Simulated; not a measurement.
Here is an input file for CH6BNOSSi, SMILES O[SiH]1CB(S)N1. Write the same calculation for the Python package.

```yaml
crystal:
  periodic: [false, false, false]
  atoms:
    - { symbol: O, position_ang: [0.3896, -1.875, -1.6512] }
    - { symbol: Si, position_ang: [0.8942, -0.4376, -0.8347] }
    - { symbol: C, position_ang: [0.2513, -0.3528, 0.8385] }
    - { symbol: B, position_ang: [-0.6494, 0.8936, 0.5265] }
    - { symbol: S, position_ang: [-1.9233, 1.9034, 1.5299] }
    - { symbol: "N", position_ang: [-0.2649, 0.8978, -0.9624] }
    - { symbol: H, position_ang: [0.9425, -2.5614, -1.3239] }
    - { symbol: H, position_ang: [2.3307, -0.0117, -1.0727] }
    - { symbol: H, position_ang: [-0.2646, -1.2525, 1.1917] }
    - { symbol: H, position_ang: [1.0762, -0.0624, 1.5987] }
    - { symbol: H, position_ang: [-2.9975, 1.0307, 1.2909] }
    - { symbol: H, position_ang: [0.2922, 1.7728, -1.0975] }
basis:
  gaussian: { orbitals: def2-SVP }
hamiltonian:
  xc: b3lyp
```

On the command line:
```console
$ dft run input.yaml --threads 1 --pin off --max-ram 4096MiB --backend cpu --events-out ev --progress --plain --runs-dir out
Engine: dft, aarch64-unknown-linux-gnu
Functional definition: B3LYP
  parameter a0 = 0.2
  parameter ax = 0.72
  parameter ac = 0.81
  exchange = (1 - a0 - ax)*slater_x + ax*b88_x + a0*exact_x
  correlation = (1 - ac)*vwn_rpa_c + ac*lyp_c
1376 factors; their error is unknown
mean field evaluation 1: about -24039.1971 eV, gradient 8.3e1 eV
mean field evaluation 2: about -24003.4252 eV, gradient 1.4e2 eV
mean field evaluation 4: about -24053.4281 eV, gradient 9.8e0 eV
mean field evaluation 8: about -24053.6442 eV, gradient 2.9e-1 eV
mean field evaluation 16: about -24053.7070 eV, gradient 2.2e-4 eV
mean field -24053.70703861 eV, -883.9574294807 hartree, gradient 5.3e-5 eV, S^2 0.000000; 0 other end points of the search recorded, 0 dependent functions left out
reference -24053.70730389 eV, -883.9574392295 hartree; 31, 31 occupied and 91, 91 virtual orbitals, 1376 factors
Total energy: -24053.70730389 eV, -883.9574392295 hartree
```

Script `deck_ch6bnossi.py`:
```python
# -*- coding: utf-8 -*-
"""Run CH6BNOSSi from an input written out key by key."""

import dft as az


def main():
    deck = {
        "crystal": {
            "periodic": [False, False, False],
            "atoms": [
                {"symbol": "O", "position_ang": [0.3896, -1.875, -1.6512]},
                {"symbol": "Si", "position_ang": [0.8942, -0.4376, -0.8347]},
                {"symbol": "C", "position_ang": [0.2513, -0.3528, 0.8385]},
                {"symbol": "B", "position_ang": [-0.6494, 0.8936, 0.5265]},
                {"symbol": "S", "position_ang": [-1.9233, 1.9034, 1.5299]},
                {"symbol": "N", "position_ang": [-0.2649, 0.8978, -0.9624]},
                {"symbol": "H", "position_ang": [0.9425, -2.5614, -1.3239]},
                {"symbol": "H", "position_ang": [2.3307, -0.0117, -1.0727]},
                {"symbol": "H", "position_ang": [-0.2646, -1.2525, 1.1917]},
                {"symbol": "H", "position_ang": [1.0762, -0.0624, 1.5987]},
                {"symbol": "H", "position_ang": [-2.9975, 1.0307, 1.2909]},
                {"symbol": "H", "position_ang": [0.2922, 1.7728, -1.0975]},
            ],
        },
        "basis": {"gaussian": {"orbitals": "def2-SVP"}},
        "hamiltonian": {"xc": "b3lyp"},
    }
    session = az.Session.from_dict(deck)
    summary = session.plan(threads=1).execute().report

    print("reference energy %16.6f eV" % summary["reference_energy_ev"])
    print("total energy     %16.6f eV" % summary["free_energy_ev"])
    print("occupied orbitals outside the frozen core (up, down):", summary["n_occupied"], " frozen:", summary["n_frozen"], " virtual:", summary["n_virtual"])
    symbols = ["O", "Si", "C", "B", "S", "N", "H", "H", "H", "H", "H", "H"]


if __name__ == "__main__":
    main()
```

```console
$ python deck_ch6bnossi.py
reference energy    -24053.707304 eV
total energy        -24053.707304 eV
occupied orbitals outside the frozen core (up, down): [31, 31]  frozen: 0  virtual: [91, 91]
```

What to keep in mind:
- Total energies depend on the basis set; only differences at equal settings carry meaning.
- The geometry is a force-field or estimated start, not a minimum of this method, and the basis set is short of its limit.
- b3lyp holds the VWN-RPA fit, as in Gaussian; the form of ORCA and Turbomole is b3lyp5.
- It ran for 5.2 s on 1 thread of Arm Neoverse V1, with other jobs on the host, peak memory 0.3 GiB.

(Lines on the test bed's own set-up are left out of the output.)
